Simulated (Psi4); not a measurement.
# B2PLYP/def2-SVP (density fitting with def2-universal-jkfit, core potential, density fitting for correlation, sweep point 3) run of InH5S (In(H2S)H3)

Aim: the vertical ionisation energy of InH5S (In(H2S)H3) at B2PLYP/def2-SVP (density fitting with def2-universal-jkfit, core potential, density fitting for correlation, sweep point 3), from 2 runs. 

The calculation is run with Psi4 1.11.

2 further runs of the same task are left out: 2 set aside as unsound or not needed.

## (1) The system as given

InH5S: 7 atoms, total charge 0, spin state singlet. SMILES: `[H][In]([H])([H])<-[SH2]`. The shape comes from GFN2-xTB, which is rough for such elements, and wasn't checked as a minimum.

Bond lengths: In1–S2 2.712 Å, S2–H3 1.332 Å, S2–H4 1.332 Å, In1–H5 1.691 Å, In1–H6 1.705 Å, In1–H7 1.691 Å. Angles: In1–S2–H3 91.0°, In1–S2–H4 90.7°, S2–In1–H5 98.1°, S2–In1–H6 91.1°, S2–In1–H7 97.7°, H3–S2–H4 92.4°, H5–In1–H6 118.3°, H5–In1–H7 120.5°, H6–In1–H7 118.3°.

## (2) The energy at B2PLYP/def2-SVP (density fitting with def2-universal-jkfit, core potential, density fitting for correlation, sweep point 3)

The input, calc.dat:

```
memory 1600 mb

molecule {
  0 1
  In     0.25620907    -0.42464036    -2.07900109
  S      0.27888578    -0.48760603     3.04640859
  H      0.96207847     1.93458822     3.11591272
  H     -2.17095517     0.09021553     3.09423756
  H      3.41634137    -0.34243727    -2.54052890
  H     -1.36230356     2.36066477    -2.10215024
  H     -1.38027486    -3.13078486    -2.53487862
  units bohr
  symmetry c1
}

set {
  basis                def2-SVP
  puream               true
  scf_type             df
  dft_radial_points    99
  dft_spherical_points 590
  num_frozen_docc      9
  df_basis_scf         def2-universal-jkfit
}

energy("b2plyp")
```

The run is started by

```sh
$ psi4 -i calc.dat -o calc.out -n 1
```

calc.out:

```text
[...]
    !!!  WARNING: ECP capability is in beta. Please check occupations closely.  !!!
[...]
  Running in c1 symmetry.
[...]
  Nuclear repulsion =  114.580463974920491
[...]
  Multiplicity = 1
[...]
  Nalpha       = 21
  Nbeta        = 21
[...]
    Number of basis functions: 69
[...]
   @DF-RKS iter   1:  -590.58275240011085   -1.02272e+00   4.08526e-03 ADIIS/DIIS
[...]
   @DF-RKS iter   7:  -590.63860379080575   -4.85386e-09   2.95940e-07 DIIS
[...]
    Orbital Energies [Eh]
    ---------------------
    Doubly Occupied:
       1A    -90.197167     2A     -8.426305     3A     -6.277819
       4A     -6.275507     5A     -6.271885     6A     -4.940458
       7A     -3.286994     8A     -3.278293     9A     -3.278249
      10A     -0.905271    11A     -0.849892    12A     -0.845247
      13A     -0.844678    14A     -0.842070    15A     -0.841469
      16A     -0.556962    17A     -0.494695    18A     -0.466416
      19A     -0.362443    20A     -0.319099    21A     -0.315347
[...]
  @DF-RKS Final Energy:  -590.63860379080575
   => Energetics <=
    Nuclear Repulsion Energy =            114.5804639749204910
    One-Electron Energy =               -1115.6497088806363536
    Two-Electron Energy =                 431.6068864626187747
    DFT Exchange-Correlation Energy =     -21.1762453477086297
    Empirical Dispersion Energy =           0.0000000000000000
    VV10 Nonlocal Energy =                  0.0000000000000000
    Total Energy =                       -590.6386037908057460
[...]
 Multipole Moments:
 ------------------------------------------------------------------------------------
     Multipole            Electronic (a.u.)      Nuclear  (a.u.)        Total (a.u.)
 ------------------------------------------------------------------------------------
 L = 1.  Multiply by 2.5417464519 to convert [e a0] to [Debye]
 Dipole X            :          0.9189191           -1.1477356           -0.2288165
 Dipole Y            :         -1.3538684            1.7387936            0.3849252
 Dipole Z            :        -42.2626610           43.5021359            1.2394749
 Magnitude           :                                                    1.3178855
[...]
```

It took 7.8 s on 1 thread of Intel Xeon Platinum 8488C (Sapphire Rapids), shared host; peak memory 0.91 GiB.

## (3) The doublet cation

The input, job.dat:

```
memory 1600 mb

molecule system {
  1 2
  In     0.25620907    -0.42464036    -2.07900109
  S      0.27888578    -0.48760603     3.04640859
  H      0.96207847     1.93458822     3.11591272
  H     -2.17095517     0.09021553     3.09423756
  H      3.41634137    -0.34243727    -2.54052890
  H     -1.36230356     2.36066477    -2.10215024
  H     -1.38027486    -3.13078486    -2.53487862
  units au
  symmetry c1
}

set reference uks
set puream true
set scf_type df
set dft_radial_points 99
set dft_spherical_points 590
set num_frozen_docc 9
set df_basis_scf def2-universal-jkfit
set maxiter 150

e = energy('b2plyp/def2-SVP')
```

The run is started by

```sh
$ psi4 job.dat job.out -n 1
```

job.out:

```text
[...]
    !!!  WARNING: ECP capability is in beta. Please check occupations closely.  !!!
[...]
  Running in c1 symmetry.
[...]
  Nuclear repulsion =  114.580463974920491
[...]
  Multiplicity = 2
[...]
  Nalpha       = 21
  Nbeta        = 20
[...]
    Number of basis functions: 69
[...]
   @DF-UKS iter   1:  -590.21519114602984   -6.55157e-01   3.52060e-03 DIIS/ADIIS
[...]
   @DF-UKS iter  12:  -590.28436730817214   -3.28098e-08   8.31783e-07 DIIS
[...]
   @S^2 Observed:                7.671617333E-01
[...]
    Orbital Energies [Eh]
    ---------------------
    Alpha Occupied:
       1A    -90.380075     2A     -8.608657     3A     -6.459610
       4A     -6.457533     5A     -6.454961     6A     -5.199913
       7A     -3.546691     8A     -3.540530     9A     -3.534547
      10A     -1.121353    11A     -1.106193    12A     -1.106104
      13A     -1.103908    14A     -1.094324    15A     -1.075155
      16A     -0.770204    17A     -0.730515    18A     -0.660819
      19A     -0.618838    20A     -0.556247    21A     -0.554338
    Alpha Virtual:
      22A     -0.170504    23A     -0.122901    24A     -0.111893
      25A     -0.104337    26A     -0.084030    27A     -0.077218
[...]
  @DF-UKS Final Energy:  -590.28436730817214
   => Energetics <=
    Nuclear Repulsion Energy =            114.5804639749204910
    One-Electron Energy =               -1106.2124685113249143
    Two-Electron Energy =                 422.3860211042675701
    DFT Exchange-Correlation Energy =     -21.0383838760352617
    Empirical Dispersion Energy =           0.0000000000000000
    VV10 Nonlocal Energy =                  0.0000000000000000
    Total Energy =                       -590.2843673081721363
[...]
 Multipole Moments:
 ------------------------------------------------------------------------------------
     Multipole            Electronic (a.u.)      Nuclear  (a.u.)        Total (a.u.)
 ------------------------------------------------------------------------------------
 L = 1.  Multiply by 2.5417464519 to convert [e a0] to [Debye]
 Dipole X            :          0.5203870           -1.1477356           -0.6273485
 Dipole Y            :         -0.6604415            1.7387936            1.0783521
 Dipole Z            :        -42.8666393           43.5021359            0.6354966
 Magnitude           :                                                    1.4000947
[...]
```

Wall time 16 s (1 thread of Intel Xeon Platinum 8488C (Sapphire Rapids), shared host); peak memory 0.91 GiB.

## (4) Summary of results

At B2PLYP/def2-SVP (density fitting with def2-universal-jkfit, core potential, density fitting for correlation, sweep point 3), 9 core orbitals frozen:

| quantity | value |
| --- | --- |
| singlet InH5S: total energy | -590.72395 Eh |
| singlet InH5S: HOMO energy (SCF part's orbitals) | -8.58 eV |
| singlet InH5S: LUMO energy (SCF part's orbitals) | 0.66 eV |
| singlet InH5S: HOMO–LUMO gap (SCF part's orbitals) | 9.24 eV |
| doublet cation: total energy | -590.36520 Eh |
| doublet cation: HOMO energy (SCF part's orbitals) (highest over α and β) | -14.26 eV |
| doublet cation: LUMO energy (SCF part's orbitals) (lowest over α and β) | -10.72 eV |
| doublet cation: ⟨S²⟩ | 0.767 |
| vertical ionisation energy (to the doublet cation) | 9.762 eV |

**Reading.** The vertical ionisation energy comes to 9.76 eV (942 kJ/mol). −ε(HOMO) before ionisation, 8.58 eV, is 1.18 eV below this ionisation energy.
